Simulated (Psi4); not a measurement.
# A workflow on C3H10Si (trimethylsilane), part 2 of 2

Psi4 1.11. Earlier steps stand in the parts before.

## Step 3: The harmonic vibrations at MP2/def2-SVP (density fitting, density fitting for correlation) (run 2)

Input file input.in:

```
memory 1.6 GB

molecule mol {
  0 1
  C
  Si 1 R2
  C 2 R3 1 A3
  C 2 R4 1 A4 3 D4
  H 1 R5 2 A5 3 D5
  H 1 R6 5 A6 2 D6
  H 1 R7 5 A7 6 D7
  H 2 R8 1 A8 5 D8
  H 3 R9 2 A9 8 D9
  H 3 R10 9 A10 2 D10
  H 3 R11 10 A11 9 D11
  H 4 R12 2 A12 8 D12
  H 4 R13 12 A13 2 D13
  H 4 R14 12 A14 13 D14

  R2 = 1.884819
  R3 = 1.884821
  A3 = 110.09886
  R4 = 1.884822
  A4 = 110.0985
  D4 = -121.5701
  R5 = 1.100058
  A5 = 111.24839
  D5 = -179.33573
  R6 = 1.100059
  A6 = 107.82328
  D6 = -122.24017
  R7 = 1.100523
  A7 = 107.8154
  D7 = -116.16005
  R8 = 1.489935
  A8 = 108.83646
  D8 = -60.12107
  R9 = 1.100523
  A9 = 110.73638
  D9 = -179.99967
  R10 = 1.100059
  A10 = 107.81542
  D10 = 121.91771
  R11 = 1.100059
  A11 = 107.82307
  D11 = -116.15963
  R12 = 1.100059
  A12 = 111.24864
  D12 = 60.11661
  R13 = 1.100523
  A13 = 107.81514
  D13 = -121.59938
  R14 = 1.100058
  A14 = 107.82314
  D14 = -116.16019
}

set {
  t 298.15
  num_frozen_docc 8
  rotational_symmetry_number 3
}

E = freq('mp2/def2-SVP')
```

Run with:

```bash
$ psi4 -n 1 input.in input.out
```

input.out:

```text
Psi4 1.11 release

         ----------------------------------------------------------
                                   FINDIF
         ----------------------------------------------------------

  Using finite-differences of gradients to determine vibrational frequencies and
  normal modes. Resulting frequencies are only valid at stationary points.
    Generating geometries for use with 3-point formula.
    Displacement size will be 5.00e-03.
    Number of atoms is 14.
    Number of irreps is 1.
    Number of SALCs is 39.
    Translations projected? 1. Rotations projected? 0.
    Index of SALCs per irrep:
      1 :  0  1  2  3  4  5  6  7  8  9  10  11  12  13  14  15  16  17  18  19  20  21  22  23  24  25  26  27  28  29  30  31  32  33  34  35  36  37  38
    Number of SALCs per irrep:
      Irrep 1: 39
    Number of geometries (including reference) is 79.
    Number of displacements per irrep:
      Irrep 1: 78
 79 displacements needed ...

  //>>>>>>>>>>>>>>>>>>>>>>>>>>>>>>>>>>>//
  //    FiniteDifference Computations  //
  //<<<<<<<<<<<<<<<<<<<<<<<<<<<<<<<<<<<//

    -----------------------------------------------------------------------
                               Psi4 1.11 release

    h
    h
    h

    -----------------------------------------------------------------------

    Memory:     1.5 GiB
    Threads:    1
                ecpint, einsums, f̶o̶r̶t̶e̶, gauxc, gcp, g̶d̶m̶a̶, geometric, g̶p̶u̶_̶d̶f̶c̶c̶,
                i̶n̶t̶e̶g̶r̶a̶t̶o̶r̶x̶x̶, i̶p̶i̶, libefp, m̶d̶i̶, m̶p̶2̶d̶, m̶r̶c̶c̶, ooo,
                o̶p̶e̶n̶f̶e̶r̶m̶i̶o̶n̶p̶s̶i̶4̶, pcmsolver, p̶s̶i̶4̶f̶o̶c̶k̶c̶i̶, p̶s̶i̶x̶a̶s̶,
                p̶y̶e̶i̶n̶s̶u̶m̶s̶, r̶e̶s̶p̶, s̶i̶m̶i̶n̶t̶, s̶n̶s̶m̶p̶2̶,
                v̶2̶r̶d̶m̶_̶c̶a̶s̶s̶c̶f̶

gradient() will perform analytic gradient computation.
    SCF Algorithm Type (re)set to DF.

   => Loading Basis Set <=

    Name: DEF2-SVP
    Role: ORBITAL
    Keyword: BASIS

         ---------------------------------------------------------
                                   SCF
                              RHF Reference
                        1 Threads,   1525 MiB Core
         ---------------------------------------------------------

  ==> Geometry <==

    Molecular point group: c1
    Full point group: C1

    Geometry (in Bohr), charge = 0, multiplicity = 1:

       Center              X                  Y                   Z               Mass
    ------------   -----------------  -----------------  -----------------  -----------------
         C            0.571377783188     0.319526562696    -3.338470887994    12.000000000000
         SI           0.571377783188     0.319526562696     0.223320818065    27.976926534650
         C            0.571377783188    -3.025359458755     1.447299814662    12.000000000000
[... 10 lines of this table left out ...]
         H           -2.302282450941     2.111753641553     3.525546353752     1.007825032230

  Running in c1 symmetry.

  Rotational constants: A =      0.17578  B =      0.17578  C =      0.10401 [cm^-1]
  Rotational constants: A =   5269.84818  B =   5269.82052  C =   3118.14651 [MHz]
  Nuclear repulsion =  174.374345083980671

  Charge       = 0
  Multiplicity = 1
  Electrons    = 42
  Nalpha       = 21
  Nbeta        = 21

  ==> Algorithm <==

  SCF Algorithm Type is DF.
  DIIS enabled.
  MOM disabled.
  Fractional occupation disabled.
  Guess Type is SAD.
  Energy threshold   = 1.00e-10
  Density threshold  = 1.00e-10
  Integral threshold = 1.00e-12

  ==> Primary Basis <==

  Basis Set: DEF2-SVP
    Blend: DEF2-SVP
    Number of shells: 56
    Number of basis functions: 110
    Number of Cartesian functions: 114
    Spherical Harmonics?: true
    Max angular momentum: 2

   => Loading Basis Set <=

    Name: (DEF2-SVP AUX)
    Role: JKFIT
    Keyword: DF_BASIS_SCF

  ==> Integral Setup <==

  DFHelper Memory: AOs need 0.052 GiB; user supplied 1.118 GiB.
  SCF_SUBTYPE=INCORE selected. In-core MEM_DF algorithm will be used.
  Using in-core AOs.

  ==> MemDFJK: Density-Fitted J/K Matrices <==

    J tasked:                   Yes
    K tasked:                   Yes
    wK tasked:                   No
    Memory [MiB]:              1144
    Algorithm:                 Core
    Schwarz Cutoff:           1E-12
    Mask sparsity (%):       0.8430
    Fitting Condition:        1E-10

   => Auxiliary Basis Set <=

  Basis Set: (DEF2-SVP AUX)
    Blend: DEF2-UNIVERSAL-JKFIT
    Number of shells: 173
    Number of basis functions: 533
    Number of Cartesian functions: 622
    Spherical Harmonics?: true
    Max angular momentum: 4

  Minimum eigenvalue in the overlap matrix is 3.9564270347E-03.
  Reciprocal condition number of the overlap matrix is 6.7644683970E-04.
    Using symmetric orthogonalization.

  ==> Pre-Iterations <==

  SCF Guess: Superposition of Atomic Densities via on-the-fly atomic UHF (no occupation information).

   -------------------------
    Irrep   Nso     Nmo
   -------------------------
     A        110     110
   -------------------------
    Total     110     110
   -------------------------

  ==> Iterations <==

                           Total Energy        Delta E     RMS |[F,P]|

[... 4 lines left out ...]
   @DF-RHF iter   4:  -408.21109472948137   -1.72302e-03   3.91170e-05 DIIS
[... 46 lines left out ...]
    Total Energy =                       -408.2111165867428895
[... 156 lines left out ...]
	 SCS Opposite-Spin Energy  =      -0.5157540558395873 [Eh]
[... 93 lines left out ...]
   @DF-RHF iter  11:  -408.21111560084904    1.70530e-13   1.91580e-10 DIIS
[... 91 lines left out ...]
	 Reference Energy          =    -408.2111156008486432 [Eh]
[... 98 lines left out ...]
   @DF-RHF iter   4:  -408.21109433367809   -1.72295e-03   3.91180e-05 DIIS
[... 25 lines left out ...]
    Total Energy =                       -408.2111161910108308
[... 85 lines left out ...]
	 SCS Correlation Energy    =      -0.5535931272127117 [Eh]
[... 93 lines left out ...]
   @DF-RHF iter  12:  -408.21111573030140    1.13687e-13   4.76530e-11 DIIS
[... 91 lines left out ...]
	 Singles Energy            =      -0.0000000000000000 [Eh]
[... 98 lines left out ...]
   @DF-RHF iter   5:  -408.21111540167254   -2.12027e-05   6.98750e-06 DIIS
[... 39 lines left out ...]
 Dipole X            :          0.9899030           -1.1534958           -0.1635928
[... 71 lines left out ...]
	 SCS Total Energy          =    -408.7647092407727882 [Eh]
[... 93 lines left out ...]
  Energy and wave function converged.
[... 91 lines left out ...]
	 Same-Spin Energy          =      -0.1135149309232894 [Eh]
[... 98 lines left out ...]
   @DF-RHF iter   6:  -408.21110619559164   -6.37009e-07   1.04210e-06 DIIS
[... 39 lines left out ...]
 Dipole Y            :          0.5535878           -0.6450748           -0.0914870
[... 149 lines left out ...]
                           Total Energy        Delta E     RMS |[F,P]|
[... 18 lines left out ...]
    Final Occupation by Irrep:
[... 88 lines left out ...]
	 Opposite-Spin Energy      =      -0.4297945519372074 [Eh]
[... 98 lines left out ...]
   @DF-RHF iter   7:  -408.21111769345424   -1.72497e-08   1.40704e-07 DIIS
[... 39 lines left out ...]
 Dipole Z            :          0.3867774           -0.4508370           -0.0640596
[... 150 lines left out ...]
   @DF-RHF iter SAD:  -407.33439104994511   -4.07334e+02   0.00000e+00
[... 22 lines left out ...]
  @DF-RHF Final Energy:  -408.21111541646223
[... 83 lines left out ...]
	 Correlation Energy        =      -0.5433135065090333 [Eh]
[... 98 lines left out ...]
   @DF-RHF iter   8:  -408.21111705293464   -3.19972e-10   2.20836e-08 DIIS
[... 65 lines left out ...]
  Reference energy  = -408.211117052943223
[... 124 lines left out ...]
   @DF-RHF iter   1:  -408.05120290680833   -7.17041e-01   4.48050e-03 DIIS/ADIIS
[... 25 lines left out ...]
    Nuclear Repulsion Energy =            174.3725555462874297
[... 80 lines left out ...]
	 Total Energy              =    -408.7544290020133531 [Eh]
[... 98 lines left out ...]
   @DF-RHF iter   9:  -408.21111329523990   -1.01750e-11   8.03932e-09 DIIS
[... 31 lines left out ...]
	 SCS Total Energy          =    -408.7647054287466517 [Eh]
[... 93 lines left out ...]
  Energy and wave function converged.
[... 91 lines left out ...]
	 Same-Spin Energy          =      -0.1135170541633542 [Eh]
[... 98 lines left out ...]
   @DF-RHF iter   6:  -408.21112871172818   -6.36167e-07   1.04221e-06 DIIS
[... 39 lines left out ...]
 Dipole Y            :          0.5533078           -0.6450748           -0.0917670
[... 149 lines left out ...]
                           Total Energy        Delta E     RMS |[F,P]|
[... 18 lines left out ...]
    Final Occupation by Irrep:
[... 88 lines left out ...]
	 Opposite-Spin Energy      =      -0.4298033257088123 [Eh]
[... 98 lines left out ...]
   @DF-RHF iter   7:  -408.21112365855078   -1.72267e-08   1.40956e-07 DIIS
[... 39 lines left out ...]
 Dipole Z            :          0.3868983           -0.4508370           -0.0639387
[... 150 lines left out ...]
   @DF-RHF iter SAD:  -407.33298394781963   -4.07333e+02   0.00000e+00
[... 22 lines left out ...]
  @DF-RHF Final Energy:  -408.21109045630311
[... 83 lines left out ...]
	 Correlation Energy        =      -0.5433361204503473 [Eh]
[... 98 lines left out ...]
   @DF-RHF iter   8:  -408.21113714877862   -3.22700e-10   3.05384e-08 DIIS
[... 86 lines left out ...]
  Reference energy  = -408.211137148790442
[... 89 lines left out ...]
  projected mass-weighted Hessian: Symmetric? True   Hermitian? True   Lin Dep Dim?  6 (6)
[... 174 lines left out ...]
  Vibration                       37                  38                  39
  Freq [cm^-1]                3205.8097           3205.8117           3206.7285
  Irrep                           A                   A                   A
  Reduced mass [u]              1.1025              1.1025              1.1019
  Force const [mDyne/A]         6.6760              6.6760              6.6759
  Turning point v=0 [a0]        0.1846              0.1846              0.1846
  RMS dev v=0 [a0 u^1/2]        0.1370              0.1370              0.1370
  IR activ [km/mol]             1.7443              1.7712             41.4655
  Char temp [K]               4612.4463           4612.4492           4613.7683
  ----------------------------------------------------------------------------------
      1   C               -0.07 -0.04  0.00    0.00  0.01 -0.00   -0.05 -0.03  0.00
      2   SI              -0.00 -0.00  0.00    0.00 -0.00 -0.00   -0.00 -0.00 -0.00
      3   C                0.04  0.00  0.02    0.05  0.01  0.03   -0.05 -0.01 -0.02
[... 10 lines of this table left out ...]
     14   H                0.00  0.00 -0.09   -0.01 -0.00  0.34   -0.01 -0.00  0.24

  Vibration                       40                  41                  42
  Freq [cm^-1]                3210.0617           3210.1708           3210.1768
  Irrep                           A                   A                   A
  Reduced mass [u]              1.1028              1.1024              1.1024
  Force const [mDyne/A]         6.6951              6.6936              6.6936
  Turning point v=0 [a0]        0.1844              0.1844              0.1844
  RMS dev v=0 [a0 u^1/2]        0.1369              0.1369              0.1369
  IR activ [km/mol]             0.0032             24.0022             24.0174
  Char temp [K]               4618.5641           4618.7211           4618.7297
  ----------------------------------------------------------------------------------
      1   C               -0.03  0.05 -0.00    0.03 -0.03 -0.00    0.03 -0.06  0.00
      2   SI               0.00  0.00 -0.00    0.00 -0.00 -0.00    0.00 -0.00  0.00
      3   C                0.03 -0.02 -0.04    0.04 -0.02 -0.06    0.00  0.00  0.01
[... 10 lines of this table left out ...]
     14   H                0.00 -0.01 -0.40   -0.00  0.01  0.30    0.00 -0.02 -0.49

  ==> Thermochemistry Components <==

  Entropy, S
    Electronic S                             0.000 [cal/(mol K)]        0.000 [J/(mol K)]       0.00000000 [mEh/K] (multiplicity = 1)
    Translational S                         38.823 [cal/(mol K)]      162.434 [J/(mol K)]       0.06186787 [mEh/K] (mol. weight = 74.0552 [u], P = 101325.00 [Pa])
    Rotational S                            23.538 [cal/(mol K)]       98.481 [J/(mol K)]       0.03750959 [mEh/K] (symmetry no. = 3)
    Vibrational S                           16.185 [cal/(mol K)]       67.720 [J/(mol K)]       0.02579300 [mEh/K]
  Total S                                   78.546 [cal/(mol K)]      328.635 [J/(mol K)]       0.12517047 [mEh/K]
  Correction S                               0.000 [cal/(mol K)]        0.000 [J/(mol K)]       0.00000000 [mEh/K]

  Constant volume heat capacity, Cv
    Electronic Cv                            0.000 [cal/(mol K)]        0.000 [J/(mol K)]       0.00000000 [mEh/K]
    Translational Cv                         2.981 [cal/(mol K)]       12.472 [J/(mol K)]       0.00475022 [mEh/K]
    Rotational Cv                            2.981 [cal/(mol K)]       12.472 [J/(mol K)]       0.00475022 [mEh/K]
    Vibrational Cv                          19.939 [cal/(mol K)]       83.424 [J/(mol K)]       0.03177444 [mEh/K]
  Total Cv                                  25.900 [cal/(mol K)]      108.367 [J/(mol K)]       0.04127487 [mEh/K]
  Correction Cv                              0.000 [cal/(mol K)]        0.000 [J/(mol K)]       0.00000000 [mEh/K]

  Constant pressure heat capacity, Cp
    Electronic Cp                            0.000 [cal/(mol K)]        0.000 [J/(mol K)]       0.00000000 [mEh/K]
    Translational Cp                         4.968 [cal/(mol K)]       20.786 [J/(mol K)]       0.00791703 [mEh/K]
    Rotational Cp                            2.981 [cal/(mol K)]       12.472 [J/(mol K)]       0.00475022 [mEh/K]
    Vibrational Cp                          19.939 [cal/(mol K)]       83.424 [J/(mol K)]       0.03177444 [mEh/K]
  Total Cp                                  27.888 [cal/(mol K)]      116.682 [J/(mol K)]       0.04444168 [mEh/K]
  Correction Cp                              0.000 [cal/(mol K)]        0.000 [J/(mol K)]       0.00000000 [mEh/K]

  ==> Thermochemistry Energy Analysis <==

  Raw electronic energy, E_e
  Total E_e, Electronic energy at well bottom                                          -408.75442919 [Eh]

  Zero-point vibrational energy, ZPVE = Sum_i omega_i / 2,  E_0 = E_e + ZPVE
    Vibrational ZPVE                        75.955 [kcal/mol]      317.797 [kJ/mol]       0.12104262 [Eh]       26565.785 [cm^-1]
  Correction ZPVE to E_e                    75.955 [kcal/mol]      317.797 [kJ/mol]       0.12104262 [Eh]       26565.785 [cm^-1]
  Total E_0, Enthalpy at 0 [K]                                                         -408.63338657 [Eh]
  *** Absolute enthalpy, not an enthalpy of formation ***

  Thermal (internal) energy, E (includes ZPVE and finite-temperature corrections)
    Electronic contrib to E beyond E_e       0.000 [kcal/mol]        0.000 [kJ/mol]       0.00000000 [Eh]
    Translational contrib to E               0.889 [kcal/mol]        3.718 [kJ/mol]       0.00141628 [Eh]
    Rotational contrib to E                  0.889 [kcal/mol]        3.718 [kJ/mol]       0.00141628 [Eh]
    Vibrational contrib to E                78.800 [kcal/mol]      329.699 [kJ/mol]       0.12557557 [Eh]
  Correction E                              80.577 [kcal/mol]      337.135 [kJ/mol]       0.12840813 [Eh]
  Total E, Thermal (internal) energy at  298.15 [K]                                    -408.62602107 [Eh]

  Enthalpy, H_trans = E_trans + k_B * T = E_trans + P * V
    Electronic contrib to H beyond E_e       0.000 [kcal/mol]        0.000 [kJ/mol]       0.00000000 [Eh]
    Translational contrib to H               1.481 [kcal/mol]        6.197 [kJ/mol]       0.00236046 [Eh]
    Rotational contrib to H                  0.889 [kcal/mol]        3.718 [kJ/mol]       0.00141628 [Eh]
    Vibrational contrib to H                78.800 [kcal/mol]      329.699 [kJ/mol]       0.12557557 [Eh]
  Correction H                              81.170 [kcal/mol]      339.614 [kJ/mol]       0.12935231 [Eh]
  Total H, Enthalpy at  298.15 [K]                                                     -408.62507688 [Eh]
  *** Absolute enthalpy, not an enthalpy of formation ***

  Gibbs free energy, G = H - T * S
    Electronic contrib to G beyond E_e       0.000 [kcal/mol]        0.000 [kJ/mol]       0.00000000 [Eh]
    Translational contrib to G             -10.094 [kcal/mol]      -42.232 [kJ/mol]      -0.01608545 [Eh]
    Rotational contrib to G                 -6.129 [kcal/mol]      -25.644 [kJ/mol]      -0.00976721 [Eh]
    Vibrational contrib to G                73.974 [kcal/mol]      309.508 [kJ/mol]       0.11788539 [Eh]
  Correction G                              57.751 [kcal/mol]      241.632 [kJ/mol]       0.09203274 [Eh]
  Total G, Gibbs energy at  298.15 [K]                                                 -408.66239646 [Eh]
  *** Absolute Gibbs energy, not a free energy of formation ***

    Psi4 run time: 0:05:16.72

[set-up sections that repeat, and orbital energies of the middle runs, are left out above]
```

Standard output:

```text
Warning: used thermodynamics relations inappropriate for low-frequency modes: ['165.4264' '180.3482' '180.3711' '201.5736' '201.5821' '237.8339'
 '620.0214' '620.0299']
```

Run time: 5.3 min. Hardware: 1 thread of Intel Xeon Platinum 8488C (Sapphire Rapids), shared host; peak memory 0.35 GiB.

## Step 4: What came out

What follows sums up all 2 parts.

| quantity | value |
| --- | --- |
| run 1, MP2/def2-SVP: total energy at the end | -408.75443 Eh |
| run 1, MP2/def2-SVP: correlation energy (8 core orbitals frozen) | -543.3 mEh |
| run 2, MP2/def2-SVP: lowest harmonic wavenumber | 165 cm⁻¹ |
| run 2, MP2/def2-SVP: highest harmonic wavenumber | 3210 cm⁻¹ |
| run 2, MP2/def2-SVP: zero-point energy | 317.8 kJ/mol |
| run 2, MP2/def2-SVP: ideal-gas entropy at 298.15 K (symmetry number 3 as used) | 78.5 cal/(mol K) |

The optimisation (run 1, MP2/def2-SVP) took 4 steps and changed the energy by -0.012 eV. All 36 modes (run 2, MP2/def2-SVP) are real, so the shape is a minimum at this level.
